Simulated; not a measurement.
# Si64BO defect cell: levels of theory

The task, for Si64BO defect cell: compare levels of theory; the runs are relaxing the atoms and single point.

Computed with an electronic-structure code (DFT PBE, scalar-relativistic, plane waves, PAW, and further levels as typed in the inputs, unless a step's input says otherwise).

### Step 1. The starting structure

It takes space group P1 (No. 1, triclinic). Conventional cell: a = 10.862 Å, b = 10.862 Å, c = 10.862 Å, α = 90.00°, β = 90.00°, γ = 90.00°. O (site symmetry 1) has 2 Si at 1.14 to 1.24 Å as nearest neighbours. Around B (site symmetry 1) lie 1 Si at 1.44 Å. Around Si (site symmetry 1) lie 1 O at 1.14 Å. Si (site symmetry 1) has 4 Si at 2.29 to 2.37 Å as nearest neighbours. Si (site symmetry 1) is surrounded by 4 Si at 2.30 to 2.43 Å. Si (site symmetry 1) has 4 Si at 2.30 to 2.39 Å as nearest neighbours. Si (site symmetry 1) has 1 B at 1.91 Å as nearest neighbours. Si (site symmetry 1) has 4 Si at 2.34 to 2.40 Å as nearest neighbours. Only part of the 66 independent sites is listed.

As a file:

```
O B Si
1.0
    10.86200    0.00000    0.00000
     0.00000   10.86200    0.00000
     0.00000    0.00000   10.86200
O B Si
1 1 64
Cartesian
  0.6921 9.9611 10.4682
  -0.0076 0.0033 1.1475
  -0.0273 -0.0177 10.5676
  -0.0099 2.6797 2.7094
  2.7047 0.0181 2.6656
  2.6945 2.7500 0.0557
  1.3124 1.3771 1.3283
  1.3320 4.0471 4.0606
  4.1031 1.3791 4.0750
  4.0624 4.0733 1.3546
  0.0238 -0.0189 5.4308
  -0.0030 2.7139 8.1540
  2.7214 0.0400 8.1439
  2.7623 2.7063 5.4167
  1.3608 1.3684 6.7968
  1.3965 4.1074 9.5191
  4.0632 1.3547 9.5467
  4.0799 4.0339 6.7681
  -0.0173 5.4656 -0.0032
  0.0678 8.1662 2.7192
  2.7024 5.4602 2.7083
  2.6908 8.1635 0.0004
  1.3934 6.7865 1.2720
  1.3814 9.4479 4.1194
  4.1279 6.7759 4.0383
  4.0313 9.5304 1.3517
  -0.0180 5.4237 5.4937
  0.0104 8.1689 8.1698
  2.7461 5.4628 8.1252
  2.7090 8.1237 5.4097
  1.3920 6.7737 6.7864
  1.3370 9.4864 9.5279
  4.0599 6.7743 9.5191
  4.0883 9.5280 6.7939
  5.3784 0.0189 0.0149
  5.4615 2.6901 2.7911
  8.1095 0.0218 2.7169
  8.1319 2.7400 -0.0084
  6.7187 1.3227 1.3715
  6.8559 4.0288 4.0727
  9.5478 1.3760 4.0620
  9.4616 4.0198 1.3353
  5.4199 -0.0675 5.3802
  5.4401 2.7032 8.1239
  8.1343 -0.0244 8.1743
  8.1957 2.7777 5.4523
  6.8112 1.4016 6.8409
  6.8327 4.1096 9.4852
  9.4563 1.3841 9.5014
  9.5026 4.0466 6.7497
  5.4731 5.4450 -0.0320
  5.4427 8.1557 2.7312
  8.2135 5.4300 2.6771
  8.1476 8.1271 0.0165
  6.7951 6.7991 1.3407
  6.8012 9.4889 4.0888
  9.4952 6.7552 4.0882
  9.4831 9.5476 1.3710
  5.4450 5.4340 5.4292
  5.3594 8.1832 8.1221
  8.1752 5.4118 8.1422
  8.1398 8.1153 5.4258
  6.8030 6.7763 6.7508
  6.7716 9.5117 9.5387
  9.5293 6.7974 9.4744
  9.5315 9.5050 6.7816
```

### Step 2. Relaxing the atoms: Si64BO defect cell, total moment held at 1 μB

input.yaml reads:

```yaml
crystal:
  lattice:
    - [10.862, 0.0, 0.0]
    - [0.0, 10.862, 0.0]
    - [0.0, 0.0, 10.862]
  atoms:
    - { symbol: O, position: [0.063718636, 0.9170564223, 0.9637433411], spin: 1.0 }
    - { symbol: B, position: [-0.0006962589, 0.0003027339, 0.1056411699] }
    - { symbol: Si, position: [-0.0025112293, -0.0016340545, 0.9728989255] }
    - { symbol: Si, position: [-0.0009110752, 0.2467056768, 0.249434147] }
    - { symbol: Si, position: [0.2490089423, 0.0016667417, 0.2454019834] }
    - { symbol: Si, position: [0.2480661599, 0.2531800525, 0.0051298039] }
    - { symbol: Si, position: [0.1208262395, 0.1267810187, 0.1222916372] }
    - { symbol: Si, position: [0.1226334382, 0.3725919374, 0.3738330659] }
    - { symbol: Si, position: [0.3777520894, 0.1269676522, 0.3751633518] }
    - { symbol: Si, position: [0.3739965636, 0.3750090835, 0.1247074284] }
    - { symbol: Si, position: [0.0021903516, -0.0017443518, 0.4999828901] }
    - { symbol: Si, position: [-0.0002791409, 0.249855529, 0.7506883198] }
    - { symbol: Si, position: [0.2505459218, 0.003686748, 0.7497600563] }
    - { symbol: Si, position: [0.2543128309, 0.2491552577, 0.4986805429] }
    - { symbol: Si, position: [0.125278231, 0.1259816934, 0.6257446485] }
    - { symbol: Si, position: [0.1285683025, 0.3781467768, 0.876365606] }
    - { symbol: Si, position: [0.3740710654, 0.124722111, 0.8789036955] }
    - { symbol: Si, position: [0.3756110867, 0.3713797465, 0.6230954744] }
    - { symbol: Si, position: [-0.0015950467, 0.5031823, -0.0002959786] }
    - { symbol: Si, position: [0.0062422393, 0.751813532, 0.2503447068] }
    - { symbol: Si, position: [0.2487966196, 0.5026850837, 0.2493351745] }
    - { symbol: Si, position: [0.2477238351, 0.7515691384, 3.52375e-05] }
    - { symbol: Si, position: [0.1282840933, 0.624796741, 0.117101764] }
    - { symbol: Si, position: [0.1271801687, 0.8698138256, 0.3792499249] }
    - { symbol: Si, position: [0.3800304679, 0.6238205725, 0.3717831838] }
    - { symbol: Si, position: [0.3711413901, 0.8774102043, 0.1244417653] }
    - { symbol: Si, position: [-0.0016526236, 0.4993276937, 0.5057683153] }
    - { symbol: Si, position: [0.0009581642, 0.7520596399, 0.7521457584] }
    - { symbol: Si, position: [0.2528128, 0.5029313702, 0.7480377469] }
    - { symbol: Si, position: [0.249405668, 0.7478988391, 0.4980358224] }
    - { symbol: Si, position: [0.1281527557, 0.6236141902, 0.6247813901] }
    - { symbol: Si, position: [0.1230864675, 0.8733610677, 0.877177052] }
    - { symbol: Si, position: [0.373769757, 0.6236684215, 0.8763631679] }
    - { symbol: Si, position: [0.3763823071, 0.8771886097, 0.6254716381] }
    - { symbol: Si, position: [0.495156304, 0.0017408299, 0.0013763466] }
    - { symbol: Si, position: [0.502812017, 0.2476621195, 0.2569622748] }
    - { symbol: Si, position: [0.7465962453, 0.0020077884, 0.2501269248] }
    - { symbol: Si, position: [0.7486545775, 0.2522540942, -0.0007772881] }
    - { symbol: Si, position: [0.618549194, 0.1217760676, 0.126264016] }
    - { symbol: Si, position: [0.6311810871, 0.3709088772, 0.3749531983] }
    - { symbol: Si, position: [0.8790068133, 0.1266761287, 0.3739625644] }
    - { symbol: Si, position: [0.8710727549, 0.3700805985, 0.1229343423] }
    - { symbol: Si, position: [0.4989824815, -0.0062118895, 0.4953222011] }
    - { symbol: Si, position: [0.5008386535, 0.2488703949, 0.7479152166] }
    - { symbol: Si, position: [0.7488744637, -0.0022444064, 0.7525617277] }
    - { symbol: Si, position: [0.7545294257, 0.255727165, 0.5019604065] }
    - { symbol: Si, position: [0.6270635774, 0.129040956, 0.6298014605] }
    - { symbol: Si, position: [0.629046782, 0.3783482326, 0.8732471391] }
    - { symbol: Si, position: [0.870581757, 0.1274226279, 0.8747408421] }
    - { symbol: Si, position: [0.8748462409, 0.372543489, 0.6214068732] }
    - { symbol: Si, position: [0.5038726753, 0.5012845728, -0.0029415373] }
    - { symbol: Si, position: [0.5010783114, 0.7508440439, 0.2514413077] }
    - { symbol: Si, position: [0.7561681205, 0.4999041555, 0.2464657802] }
    - { symbol: Si, position: [0.7501009279, 0.7482148133, 0.0015151017] }
    - { symbol: Si, position: [0.6255815019, 0.6259570109, 0.1234338487] }
    - { symbol: Si, position: [0.6261425487, 0.8735907124, 0.3764286301] }
    - { symbol: Si, position: [0.8741686472, 0.6219110483, 0.3763768835] }
    - { symbol: Si, position: [0.8730498236, 0.8789878874, 0.1262234108] }
    - { symbol: Si, position: [0.5012917655, 0.5002799064, 0.4998360744] }
    - { symbol: Si, position: [0.4934081263, 0.7533755401, 0.7477520383] }
    - { symbol: Si, position: [0.7526411209, 0.4982364835, 0.749604696] }
    - { symbol: Si, position: [0.7493808051, 0.7471317568, 0.499525753] }
    - { symbol: Si, position: [0.6263156311, 0.6238560718, 0.6215087] }
    - { symbol: Si, position: [0.6234168232, 0.875689976, 0.878168483] }
    - { symbol: Si, position: [0.8773088123, 0.6257937865, 0.8722502404] }
    - { symbol: Si, position: [0.8775047582, 0.8750668682, 0.6243371891] }
  symmetry: { detect: false }
magnetization:
  spin_polarized: true
  initial_magnetization: 1
  spin_locking: { lock_magnetization: hard }
scf:
  occupations: { method: fixed }
output:
  forces: true
  stress: false
  eigenvalues: true
  efg: {}
kpoints:
  mp_grid: { grid: [2, 2, 2], shift: [0.5, 0.5, 0.5] }
hamiltonian:
  xc: pbe
relax:
  f_tol: 0.01
  max_steps: 120
```

Run with:

```
$ dft run input.yaml --threads 8 --pin off --max-ram 24576MiB --backend cpu --events-out ev --progress --plain --runs-dir out
```

What it wrote:

```text
Warning: RAYON_NUM_THREADS=8 ignored (pool sized by the plan → 8); use --threads N
Engine: dft, x86_64-unknown-linux-gnu
Pseudopotentials: kind: paw
Pseudopotential: O, paw, valence charge 6, recommended cutoff 420 eV (normal), O.paw
Pseudopotential: B, paw, valence charge 3, recommended cutoff 420 eV (normal), B.paw
Pseudopotential: Si, paw, valence charge 4, recommended cutoff 420 eV (normal), Si.paw
Functional definition: PBE
  parameter kappa = 0.804
  parameter beta = 0.06672455060314922
  exchange = pbe_x(kappa = kappa, mu = beta*pi^2/3)
  correlation = pbe_c(beta = beta)
Crystal: 66 atoms, lattice volume = 1281.532 Å³
Basis set: ecut = 420 eV, 25173 PW (Γ), exchange–correlation on 150×150×150 points (8 copies of the dense FFT grid, shifted against one another)
Bands: 199, of which v1, the nominal top of the filled ones, is band 133 counted from 1 (132 counted from 0)
Symmetry: 1 space group operations
k-points: 4 of 8 (time reversal used)
Non-local potential: O, projectors of the file, l = 0: 2, l = 1: 2, l = 2: 1
Non-local potential: B, projectors of the file, l = 0: 2, l = 1: 2, l = 2: 1
Non-local potential: Si, projectors of the file, l = 0: 2, l = 1: 2, l = 2: 2
PAW form: soft (Blöchl's): semilocal exchange-correlation on the pseudo side does not see the compensation charge
PAW one-centre angular grid: O, 110 points (default); XC on 64 Gauss nodes
PAW one-centre angular grid: B, 110 points (default); XC on 64 Gauss nodes
PAW one-centre angular grid: Si, 110 points (default); XC on 64 Gauss nodes
Initial density: superposition of atomic densities (chi_scale 0.1, normalization cell, long waves kept (reshape's long-wave potential 0.63 eV rms))
Starting moments: Σ|m| = 1 μB on 1 of 66 sites
Initial wavefunctions: pseudopotential atomic-orbital guess
Functional: x = pbe(κ = 0.804, μ = 0.2195149727645171), c = pbe(β = 0.06672455060314922)
SCF iter   1: F=—  HF=-41400.999930 eV  |F-HF|=—  |Δ(HF+E_count)|=         —  Δρ=3.05e-2 (↑2.85e-2 ↓3.05e-2)  dr2=5.85e1  dr2_m=6.54e-1  M=1.000 μB ∫|m|=1.043 μB  β_m=0.30  ethr=3.10e-3  ⟨swp⟩=5.0  Hψ=5929  notcnv=0  defer=504
preconditioner: auto → Resta (q_TF=auto, 2.098 Å⁻¹)  ε∞=5.2  [insulator: Δε(μ)=0.321 eV  Ē_g=8.172 eV  n_scr=202 (ndim 8)  ℏωp=16.8 eV  f_vac=0.000  ε∞_Penn≈5.2]
spin=Collinear: Resta preconditioning applied to the charge; magnetization (m = ρ↑ − ρ↓) channel mixes plain (no charge-response kernel on spin).
SCF iter   2: F=—  HF=-41392.899377 eV  |F-HF|=—  |Δ(HF+E_count)|=    8.10e0  Δρ=2.12e-2 (↑2.00e-2 ↓2.12e-2)  dr2=2.65e1  dr2_m=3.60e-1  M=1.000 μB ∫|m|=1.034 μB  β_m=0.60  ethr=3.10e-3  ⟨swp⟩=2.8  Hψ=2937  notcnv=0  defer=508
SCF iter   3: F=—  HF=-41386.652922 eV  |F-HF|=—  |Δ(HF+E_count)|=    6.25e0  Δρ=4.88e-3 (↑4.88e-3 ↓4.74e-3)  dr2=2.00e0  dr2_m=1.64e-2  M=1.000 μB ∫|m|=1.054 μB  β_m=0.62  ethr=3.10e-3  ⟨swp⟩=4.0  Hψ=3652  notcnv=0  defer=506
SCF iter   4: F=—  HF=-41386.436981 eV  |F-HF|=—  |Δ(HF+E_count)|=   2.16e-1  Δρ=1.67e-3 (↑1.61e-3 ↓1.67e-3)  dr2=2.32e-1  dr2_m=1.65e-3  M=1.000 μB ∫|m|=1.070 μB  β_m=0.68  ethr=7.54e-4  ⟨swp⟩=3.9  Hψ=2403  notcnv=0  defer=513
SCF iter   5: F=—  HF=-41386.458545 eV  |F-HF|=—  |Δ(HF+E_count)|=   2.16e-2  Δρ=6.07e-4 (↑6.07e-4 ↓5.58e-4)  dr2=2.24e-2  dr2_m=2.83e-4  M=1.000 μB ∫|m|=1.079 μB  β_m=0.79  ethr=8.76e-5  ⟨swp⟩=3.1  Hψ=2600  notcnv=0  defer=515
SCF iter   6: F=—  HF=-41386.476515 eV  |F-HF|=—  |Δ(HF+E_count)|=   1.80e-2  Δρ=2.49e-4 (↑2.49e-4 ↓2.39e-4)  dr2=3.03e-3  dr2_m=3.64e-5  M=1.000 μB ∫|m|=1.088 μB  β_m=0.83  ethr=8.44e-6  ⟨swp⟩=2.5  Hψ=2184  notcnv=0  defer=516
SCF iter   7: F=—  HF=-41386.479095 eV  |F-HF|=—  |Δ(HF+E_count)|=   2.58e-3  Δρ=9.14e-5 (↑8.04e-5 ↓9.14e-5)  dr2=3.07e-4  dr2_m=5.41e-6  M=1.000 μB ∫|m|=1.091 μB  β_m=0.83  ethr=1.14e-6  ⟨swp⟩=2.0  Hψ=2178  notcnv=0  defer=516
SCF iter   8: F=—  HF=-41386.478382 eV  |F-HF|=—  |Δ(HF+E_count)|=   7.13e-4  Δρ=1.77e-5 (↑1.71e-5 ↓1.77e-5)  dr2=1.26e-5  dr2_m=7.65e-7  M=1.000 μB ∫|m|=1.092 μB  β_m=0.86  ethr=1.16e-7  ⟨swp⟩=2.0  Hψ=2652  notcnv=0  defer=513
[... 261 lines left out ...]
    - { symbol: Si, position: [0.12569054698823873, 0.12406212912047435, 0.6231716370313082] }
    - { symbol: Si, position: [0.1277904839552033, 0.37638098080697485, 0.8696679442139121] }
    - { symbol: Si, position: [0.3779677061939349, 0.1262627188625591, 0.8664098802034681] }
    - { symbol: Si, position: [0.3800548745018654, 0.37321302597038103, 0.621402799588694] }
    - { symbol: Si, position: [0.002251652709272501, 0.49871649819049957, -0.0035871205280191038] }
    - { symbol: Si, position: [0.00547544408623895, 0.7357424484842942, 0.258815658945201] }
    - { symbol: Si, position: [0.2536903040354163, 0.5033026404369525, 0.24866312782939218] }
    - { symbol: Si, position: [0.2586061304854813, 0.7428856662258112, -0.002211650861883036] }
    - { symbol: Si, position: [0.1275459326343956, 0.6224966525711453, 0.1214610335899833] }
    - { symbol: Si, position: [0.12849021475234323, 0.8730057496626434, 0.3720968501634726] }
    - { symbol: Si, position: [0.3812027992361042, 0.625505663315994, 0.3718846492191489] }
    - { symbol: Si, position: [0.37651718236759724, 0.8747250405349497, 0.12207472347140448] }
    - { symbol: Si, position: [0.0038203633593179584, 0.49566436902914374, 0.5041171424502283] }
    - { symbol: Si, position: [0.005388326549342304, 0.744833283037968, 0.7433605242127793] }
    - { symbol: Si, position: [0.2555535352917289, 0.49915862248377424, 0.7460812317651362] }
    - { symbol: Si, position: [0.25535496497790616, 0.7495208828700617, 0.49650209902039527] }
    - { symbol: Si, position: [0.13117396855892097, 0.6229281295649656, 0.6203822416111056] }
    - { symbol: Si, position: [0.13057216033255223, 0.8603328694843313, 0.8730973083688279] }
    - { symbol: Si, position: [0.38204946947347174, 0.6214819442782152, 0.8720233586429995] }
    - { symbol: Si, position: [0.3735668139371208, 0.8742076256120738, 0.6279207807877125] }
    - { symbol: Si, position: [0.4967228577546271, -0.0006818453663496356, -0.007182818252084413] }
    - { symbol: Si, position: [0.49473656939507044, 0.25325637639701043, 0.2482945319353931] }
    - { symbol: Si, position: [0.7184979886520697, 0.004111861011802349, 0.24464809983476135] }
    - { symbol: Si, position: [0.7488338941753105, 0.25358863152894484, -0.001458375106772786] }
    - { symbol: Si, position: [0.6112480439156086, 0.13313870730993252, 0.11469049654558722] }
    - { symbol: Si, position: [0.6282988764936595, 0.372359812380083, 0.36945952463094506] }
    - { symbol: Si, position: [0.8958054489898519, 0.11467366489377225, 0.3551123503661053] }
    - { symbol: Si, position: [0.8782561362026879, 0.3750686840952618, 0.12334067031270822] }
    - { symbol: Si, position: [0.4985929273141619, -0.0016251058751735755, 0.5020981076362241] }
    - { symbol: Si, position: [0.5077053754986319, 0.24940378846103578, 0.7439445964899173] }
    - { symbol: Si, position: [0.7539245207929806, 0.00024827318020314486, 0.7468616797175314] }
    - { symbol: Si, position: [0.7576401986329154, 0.2400785860787056, 0.48295063524004384] }
    - { symbol: Si, position: [0.6318599043561242, 0.12337966794477769, 0.6172417746122848] }
    - { symbol: Si, position: [0.6270524592505872, 0.3768812959403116, 0.8722260370118969] }
    - { symbol: Si, position: [0.8712159419107794, 0.13316806386290134, 0.8700827664601618] }
    - { symbol: Si, position: [0.8758947397786345, 0.367605255361834, 0.6184520418680793] }
    - { symbol: Si, position: [0.5067585295235549, 0.5020558679096113, -0.0012698798635388104] }
    - { symbol: Si, position: [0.5037509386321535, 0.7509642636941775, 0.24646583006940134] }
    - { symbol: Si, position: [0.7529594549502837, 0.5000470277286134, 0.2471477112318946] }
    - { symbol: Si, position: [0.754994062896563, 0.7526415234868437, -0.00449777592859897] }
    - { symbol: Si, position: [0.6312155686319365, 0.6280732711785898, 0.12164833285915855] }
    - { symbol: Si, position: [0.6237193257487941, 0.8702858158725044, 0.3805375470636445] }
    - { symbol: Si, position: [0.8782208813583937, 0.6158047580246078, 0.37992128847260814] }
    - { symbol: Si, position: [0.8618715943507543, 0.8504733271910477, 0.15412723260555297] }
    - { symbol: Si, position: [0.5049356471972897, 0.49814527450258916, 0.4962285336815413] }
    - { symbol: Si, position: [0.5038454153435695, 0.7498275174517856, 0.7482992700024288] }
    - { symbol: Si, position: [0.7531301196885025, 0.49727361906488915, 0.7449328812522036] }
    - { symbol: Si, position: [0.7558662008439512, 0.7475809804700345, 0.49988272080709495] }
    - { symbol: Si, position: [0.6278202392899105, 0.6241918543526317, 0.622491580701059] }
    - { symbol: Si, position: [0.6280797690825783, 0.8772491998911957, 0.8721693938380123] }
    - { symbol: Si, position: [0.8791077045963034, 0.6236224040474515, 0.8700967023717715] }
    - { symbol: Si, position: [0.8796668599727372, 0.8737481369101754, 0.624170816133901] }
```

It took 27 min on 8 threads of Intel Xeon Platinum 8259CL at 2.50GHz (Skylake/Cascade Lake), shared host; peak memory 8.3 GiB.

Step by step:

| step | energy from step 1 (eV/cell) | largest force component (eV/Å) |
| --- | --- | --- |
| 1 | 0.0000 | 53.5584 |
| 2 | -15.9507 | 17.2027 |
| 3 | -22.0288 | 6.8252 |
| 4 | -23.8782 | 2.0685 |
| 5 | -24.3760 | 0.8011 |
| 6 | -24.5993 | 0.5211 |
| 7 | -24.7464 | 0.2826 |
| 8 | -24.7602 | 0.6562 |
| 9 | -24.8171 | 0.1670 |
| 10 | -24.9296 | 0.4270 |
| 11 | -25.0447 | 0.7692 |
| 12 | -25.2231 | 0.4147 |
| 13 | -25.2346 | 0.9276 |
| 14 | -25.2786 | 0.1796 |
| 15 | -25.2731 | 0.2840 |
| 16 | -25.2871 | 0.1386 |
| 17 | -25.2902 | 0.0532 |
| 18 | -25.2908 | 0.0213 |
| 19 | -25.2911 | 0.0099 |

Step 1 is the start. Step 15 was tried and not accepted.

(Part 1 of 2 ends here.)
